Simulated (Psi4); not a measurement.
# CAM-B3LYP/cc-pVTZ (sweep point 6) run of CH2BNO (SMILES [H]B([H])N=C=O)

Aim: the vertical ionisation energy of CH2BNO at CAM-B3LYP/cc-pVTZ (sweep point 6), from 2 runs. 

The calculation is run with Psi4 1.11.

4 further runs of the same task are left out: 4 set aside as unsound or not needed.

### Step 1. The system as given

CH2BNO has 6 atoms, charge 0, and is taken as a singlet. As SMILES, `[H]B([H])N=C=O`. The coordinates come from a GFN2-xTB relaxation.

Bond lengths: B1–N4 1.385 Å, N4–C5 1.187 Å, C5–O6 1.156 Å, B1–H2 1.170 Å, B1–H3 1.170 Å. Angles: B1–N4–C5 177.1°, N4–C5–O6 179.4°, H2–B1–N4 118.5°, H3–B1–N4 118.2°, H2–B1–H3 123.3°.

### Step 2. The energy at CAM-B3LYP/cc-pVTZ (sweep point 6)

Contents of input.inp:

```
memory 1600 mb

molecule molecule1 {
  B      0.548890     0.947870     0.000480
  H      1.716300     0.899820     0.062110
  H     -0.051350     1.951300    -0.035600
  N     -0.160020    -0.241430    -0.031680
  C     -0.739440    -1.277440    -0.009790
  O     -1.314390    -2.280120     0.014470
  units angstrom
  symmetry c1
}

set reference rks
set puream true
set scf_type pk
set dft_radial_points 99
set dft_spherical_points 590

e_tot = energy("cam-b3lyp/cc-pVTZ")
```

Launch:

```sh
$ psi4 input.inp input.out -n 1
```

input.out:

```text
[...]
  Running in c1 symmetry.
[...]
  Nuclear repulsion =   90.568182142461907
[...]
  Multiplicity = 1
[...]
  Nalpha       = 14
  Nbeta        = 14
[...]
    Number of basis functions: 148
[...]
   @RKS iter   1:  -193.95553659401992   -6.13012e-01   4.85410e-03 DIIS/ADIIS
[...]
   @RKS iter   8:  -194.13967389124051   -1.93769e-07   5.94741e-07 DIIS
[...]
    Orbital Energies [Eh]
    ---------------------
    Doubly Occupied:
       1A    -19.263856     2A    -14.424597     3A    -10.407741
       4A     -6.858892     5A     -1.213082     6A     -1.046436
       7A     -0.735242     8A     -0.596132     9A     -0.566298
      10A     -0.563076    11A     -0.516785    12A     -0.467668
      13A     -0.408022    14A     -0.354511
[...]
  @RKS Final Energy:  -194.13967389124051
   => Energetics <=
    Nuclear Repulsion Energy =             90.5681821424619073
    One-Electron Energy =                -441.7063236890099915
    Two-Electron Energy =                 175.7847942866492303
    DFT Exchange-Correlation Energy =     -18.7863266313416588
    Empirical Dispersion Energy =           0.0000000000000000
    VV10 Nonlocal Energy =                  0.0000000000000000
    Total Energy =                       -194.1396738912405056
[...]
 Multipole Moments:
 ------------------------------------------------------------------------------------
     Multipole            Electronic (a.u.)      Nuclear  (a.u.)        Total (a.u.)
 ------------------------------------------------------------------------------------
 L = 1.  Multiply by 2.5417464519 to convert [e a0] to [Debye]
 Dipole X            :         -1.2271494            1.4412050            0.2140557
 Dipole Y            :         -2.1052420            2.4611697            0.3559277
 Dipole Z            :         -0.0319147            0.0295501           -0.0023646
 Magnitude           :                                                    0.4153432
[...]
```

It took 54 s on 1 thread of Intel Xeon Platinum 8375C at 2.90GHz (Ice Lake), shared host; peak memory 1.3 GiB.

### Step 3. The doublet cation at the same level

Contents of job.inp:

```
memory 1.6 GB

molecule {
  1 2
  B      0.548890     0.947870     0.000480
  H      1.716300     0.899820     0.062110
  H     -0.051350     1.951300    -0.035600
  N     -0.160020    -0.241430    -0.031680
  C     -0.739440    -1.277440    -0.009790
  O     -1.314390    -2.280120     0.014470
  symmetry c1
}

set basis cc-pVTZ
set reference uks
set puream true
set scf_type pk
set dft_radial_points 99
set dft_spherical_points 590
set maxiter 150

e = energy("cam-b3lyp")
print_variables()
```

Launch:

```sh
$ psi4 -i job.inp -o job.out -n 1
```

job.out:

```text
[...]
  Running in c1 symmetry.
[...]
  Nuclear repulsion =   90.568182142461907
[...]
  Multiplicity = 2
[...]
  Nalpha       = 14
  Nbeta        = 13
[...]
    Number of basis functions: 148
[...]
   @UKS iter   1:  -193.63900332671795   -2.96479e-01   3.63408e-03 DIIS/ADIIS
[...]
   @UKS iter  10:  -193.74160399646701   -9.11180e-07   8.82848e-07 DIIS
[...]
   @S^2 Observed:                7.667997263E-01
[...]
    Orbital Energies [Eh]
    ---------------------
    Alpha Occupied:
       1A    -19.575538     2A    -14.753172     3A    -10.694284
       4A     -7.130239     5A     -1.502927     6A     -1.360970
       7A     -1.026770     8A     -0.872094     9A     -0.863636
      10A     -0.842097    11A     -0.785611    12A     -0.756874
      13A     -0.696176    14A     -0.656103
    Alpha Virtual:
      15A     -0.273242    16A     -0.182370    17A     -0.130948
      18A     -0.125816    19A     -0.048637    20A     -0.029540
      21A     -0.017864    22A     -0.000849    23A      0.026402
      24A      0.031585    25A      0.075058    26A      0.118142
[...]
  @UKS Final Energy:  -193.74160399646701
   => Energetics <=
    Nuclear Repulsion Energy =             90.5681821424619073
    One-Electron Energy =                -433.7696741375356169
    Two-Electron Energy =                 168.0091917913196369
    DFT Exchange-Correlation Energy =     -18.5493037927129407
    Empirical Dispersion Energy =           0.0000000000000000
    VV10 Nonlocal Energy =                  0.0000000000000000
    Total Energy =                       -193.7416039964670063
[...]
 Multipole Moments:
 ------------------------------------------------------------------------------------
     Multipole            Electronic (a.u.)      Nuclear  (a.u.)        Total (a.u.)
 ------------------------------------------------------------------------------------
 L = 1.  Multiply by 2.5417464519 to convert [e a0] to [Debye]
 Dipole X            :         -0.6744495            1.4412050            0.7667556
 Dipole Y            :         -1.1513758            2.4611697            1.3097939
 Dipole Z            :         -0.0249697            0.0295501            0.0045804
 Magnitude           :                                                    1.5177270
[...]
```

Wall time 84 s (1 thread of Intel Xeon Platinum 8375C at 2.90GHz (Ice Lake), shared host); peak memory 1.3 GiB.

### Step 4. What came out

Level: CAM-B3LYP/cc-pVTZ (sweep point 6).

| quantity | value |
| --- | --- |
| singlet CH2BNO: total energy | -194.13967 Eh |
| singlet CH2BNO: dipole moment | 1.06 D |
| singlet CH2BNO: HOMO energy | -9.65 eV |
| singlet CH2BNO: LUMO energy | -0.77 eV |
| singlet CH2BNO: HOMO–LUMO gap | 8.88 eV |
| doublet cation: total energy | -193.74160 Eh |
| doublet cation: HOMO energy (highest over α and β) | -17.85 eV |
| doublet cation: LUMO energy (lowest over α and β) | -12.03 eV |
| doublet cation: ⟨S²⟩ | 0.767 |
| vertical ionisation energy (to the doublet cation) | 10.832 eV |

In words: The vertical ionisation energy comes to 10.83 eV (1045 kJ/mol). −ε(HOMO) before ionisation, 9.65 eV, is 1.19 eV below this ionisation energy.
